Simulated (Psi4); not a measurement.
# MP3/aug-cc-pVDZ run of BBrF2 (SMILES FB(F)Br)

Aim: the vertical singlet–triplet gap of BBrF2 at MP3/aug-cc-pVDZ, from 2 runs. Input form: a Python script.

The results are computed with Psi4 1.11.

1 further run of the same task is left out (it didn't finish). Runs told in other sessions of the task aren't counted.

## (1) The system as given

BBrF2: 4 atoms, total charge 0, spin state singlet. As SMILES, `FB(F)Br`. The coordinates come from a PBE0-D4/def2-TZVP relaxation.

Bond lengths: F1–B2 1.309 Å, B2–F3 1.309 Å, B2–Br4 1.903 Å. Angles: F1–B2–F3 119.2°, F1–B2–Br4 120.4°, F3–B2–Br4 120.4°.

## (2) A single-point energy at MP3/aug-cc-pVDZ

File calc.py:

```python
import psi4

psi4.set_memory('2200 MB')
psi4.set_num_threads(1)
psi4.set_output_file('bbrf2.out', False)

molecule = psi4.geometry("""
F     -0.40751944    -2.58229185    -0.20762421
B     -0.24177156    -0.11967636    -0.04302906
F     -2.29114175     1.24652004    -0.27259299
Br     2.94043275     1.45544816     0.52324627
units au
symmetry c1
no_reorient
no_com
""")

psi4.set_options({
    'basis': 'aug-cc-pVDZ',
    'reference': 'rhf',
    'puream': True,
    'e_convergence': 1e-09,
    'd_convergence': 1e-08,
    'scf_type': 'pk',
    'num_frozen_docc': 12,
    'mp_type': 'conv',
})

E = psi4.energy("mp3", molecule=molecule)
print('E =', round(E, 9))
```

Started as:

```console
$ python calc.py
```

bbrf2.out:

```text
[...]
  Running in c1 symmetry.
[...]
  Nuclear repulsion =  222.994940131163503
[...]
  Multiplicity = 1
[...]
  Nalpha       = 29
  Nbeta        = 29
[...]
    Number of basis functions: 105
[...]
   @RHF iter   1: -2795.98175537779662   -2.18557e+00   6.37076e-03 DIIS/ADIIS
[...]
   @RHF iter  11: -2796.13183391074062   -9.09495e-13   3.70341e-09 DIIS
[...]
    Orbital Energies [Eh]
    ---------------------
    Doubly Occupied:
       1A   -490.091520     2A    -65.228511     3A    -58.584969
       4A    -58.584273     5A    -58.584055     6A    -26.356945
       7A    -26.356934     8A     -9.880440     9A     -7.803267
      10A     -7.492066    11A     -7.486534    12A     -7.485431
      13A     -3.228801    14A     -3.226255    15A     -3.225032
      16A     -3.218771    17A     -3.218722    18A     -1.686313
      19A     -1.655066    20A     -1.058674    21A     -0.852515
      22A     -0.800259    23A     -0.753088    24A     -0.747467
      25A     -0.689844    26A     -0.683973    27A     -0.552811
      28A     -0.457374    29A     -0.449024
[...]
  @RHF Final Energy: -2796.13183391074062
   => Energetics <=
    Nuclear Repulsion Energy =            222.9949401311635029
    One-Electron Energy =               -4337.3756820354719821
    Two-Electron Energy =                1318.2489079935683094
    Total Energy =                      -2796.1318339107401698
[...]
 Multipole Moments:
 ------------------------------------------------------------------------------------
     Multipole            Electronic (a.u.)      Nuclear  (a.u.)        Total (a.u.)
 ------------------------------------------------------------------------------------
 L = 1.  Multiply by 2.5417464519 to convert [e a0] to [Debye]
 Dipole X            :        -77.3333977           77.4183377            0.0849400
 Dipole Y            :        -38.2783289           38.3203575            0.0420286
 Dipole Z            :        -13.7614113           13.7765194            0.0151081
 Magnitude           :                                                    0.0959659
[...]
	SCS-MP2 Total Energy (a.u.)        : -2796.72564982179529
	SOS-MP2 Total Energy (a.u.)        : -2796.71175501843072
[...]
	SOS-PI-MP2 Total Energy (a.u.)     : -2796.75636433440695
[...]
	MP2 Total Energy (a.u.)            : -2796.75343942852533
[...]
	SCS-MP3 Total Energy (a.u.)        : -2796.72715910990155
[...]
	MP3 Total Energy (a.u.)            : -2796.75947658095083
[...]
```

On the terminal:

```text
E = -2796.759476581
```

It took 37 s on 1 thread of Intel Xeon Platinum 8375C at 2.90GHz (Ice Lake), shared host; peak memory 0.9 GiB.

## (3) The triplet at the same level

File calc.py:

```python
import psi4

psi4.set_memory('2200 MB')
psi4.set_num_threads(1)
psi4.core.set_output_file('run.log', False)

molecule = psi4.geometry("""
0 3
F     -0.40751944    -2.58229185    -0.20762421
B     -0.24177156    -0.11967636    -0.04302906
F     -2.29114175     1.24652004    -0.27259299
Br     2.94043275     1.45544816     0.52324627
units bohr
symmetry c1
""")

psi4.set_options({
    'basis': 'aug-cc-pVDZ',
    'reference': 'uhf',
    'puream': True,
    'e_convergence': 1e-09,
    'd_convergence': 1e-08,
    'scf_type': 'pk',
    'num_frozen_docc': 12,
    'maxiter': 100,
    'mp_type': 'conv',
})

E = psi4.energy("mp3")
print(f'total energy {E:.8f} hartree = {E * 27.211386:.5f} eV')
```

Started as:

```console
$ python calc.py
```

run.log:

```text
[...]
  Running in c1 symmetry.
[...]
  Nuclear repulsion =  222.994940131163503
[...]
  Multiplicity = 3
[...]
  Nalpha       = 30
  Nbeta        = 28
[...]
    Number of basis functions: 105
[...]
   @UHF iter   1: -2795.76055368096740   -1.96437e+00   5.57669e-03 ADIIS/DIIS
[...]
   @UHF iter  13: -2795.87159975118539   -8.64020e-12   9.46301e-09 DIIS
[...]
   @S^2 Observed:                2.015457712E+00
[...]
    Orbital Energies [Eh]
    ---------------------
    Alpha Occupied:
       1A   -490.213661     2A    -65.347626     3A    -58.709758
       4A    -58.702103     5A    -58.702088     6A    -26.282796
       7A    -26.282791     8A    -10.000921     9A     -7.675878
      10A     -7.624885    11A     -7.602848    12A     -7.599190
      13A     -3.353586    14A     -3.350118    15A     -3.344901
      16A     -3.332797    17A     -3.331373    18A     -1.617108
      19A     -1.586944    20A     -1.174460    21A     -0.794545
      22A     -0.730594    23A     -0.717193    24A     -0.711991
      25A     -0.653037    26A     -0.628136    27A     -0.593670
      28A     -0.586175    29A     -0.557780    30A     -0.178801
    Alpha Virtual:
[...]
  @UHF Final Energy: -2795.87159975118539
   => Energetics <=
    Nuclear Repulsion Energy =            222.9949401311635029
    One-Electron Energy =               -4335.0130829590989379
    Two-Electron Energy =                1316.1465430767500493
    Total Energy =                      -2795.8715997511853857
  UHF NO Occupations:
  HONO-2 :   28  A 1.9958302
  HONO-1 :   29  A 1.0000000
  HONO-0 :   30  A 1.0000000
  LUNO+0 :   31  A 0.0041698
  LUNO+1 :   32  A 0.0018635
[...]
 Multipole Moments:
 ------------------------------------------------------------------------------------
     Multipole            Electronic (a.u.)      Nuclear  (a.u.)        Total (a.u.)
 ------------------------------------------------------------------------------------
 L = 1.  Multiply by 2.5417464519 to convert [e a0] to [Debye]
 Dipole X            :          4.9986474           -3.3408945            1.6577530
 Dipole Y            :          2.4742042           -1.6536659            0.8205383
 Dipole Z            :          0.8895565           -0.5945056            0.2950509
 Magnitude           :                                                    1.8730945
[...]
	SCS-MP2 Total Energy (a.u.)        : -2796.44494902129281
	SOS-MP2 Total Energy (a.u.)        : -2796.43119381919905
[...]
	SOS-PI-MP2 Total Energy (a.u.)     : -2796.47423951673863
[...]
	MP2 Total Energy (a.u.)            : -2796.47245942547988
[...]
	SCS-MP3 Total Energy (a.u.)        : -2796.44785004001824
[...]
	MP3 Total Energy (a.u.)            : -2796.48406350038113
[...]
```

Standard output:

```text
total energy -2796.48406350 hartree = -76096.20729 eV
```

Run time: 45 s. Hardware: 1 thread of Intel Xeon Platinum 8375C at 2.90GHz (Ice Lake), shared host; peak memory 0.91 GiB.

## (4) What came out

At MP3/aug-cc-pVDZ, 12 core orbitals frozen:

| quantity | value |
| --- | --- |
| singlet: total energy | -2796.75948 Eh |
| singlet: HOMO energy (Hartree–Fock orbitals) | -12.22 eV |
| singlet: LUMO energy (Hartree–Fock orbitals) | 1.26 eV |
| singlet: HOMO–LUMO gap (Hartree–Fock orbitals) | 13.48 eV |
| singlet: correlation energy (12 core orbitals frozen) | -627.6 mEh |
| triplet: total energy | -2796.48406 Eh |
| triplet: HOMO energy (Hartree–Fock orbitals) (highest over α and β) | -4.87 eV |
| triplet: LUMO energy (Hartree–Fock orbitals) (lowest over α and β) | -3.44 eV |
| triplet: correlation energy (12 core orbitals frozen) | -612.5 mEh |
| triplet: ⟨S²⟩ of the reference determinant | 2.015 |
| vertical energy of the triplet above the singlet | 7.494 eV |

**Reading.** At this shape the triplet lies 7.49 eV (723 kJ/mol) above the singlet. With no_com the log's rotational constants are taken about the origin, not the centre of mass, so they aren't the molecule's.
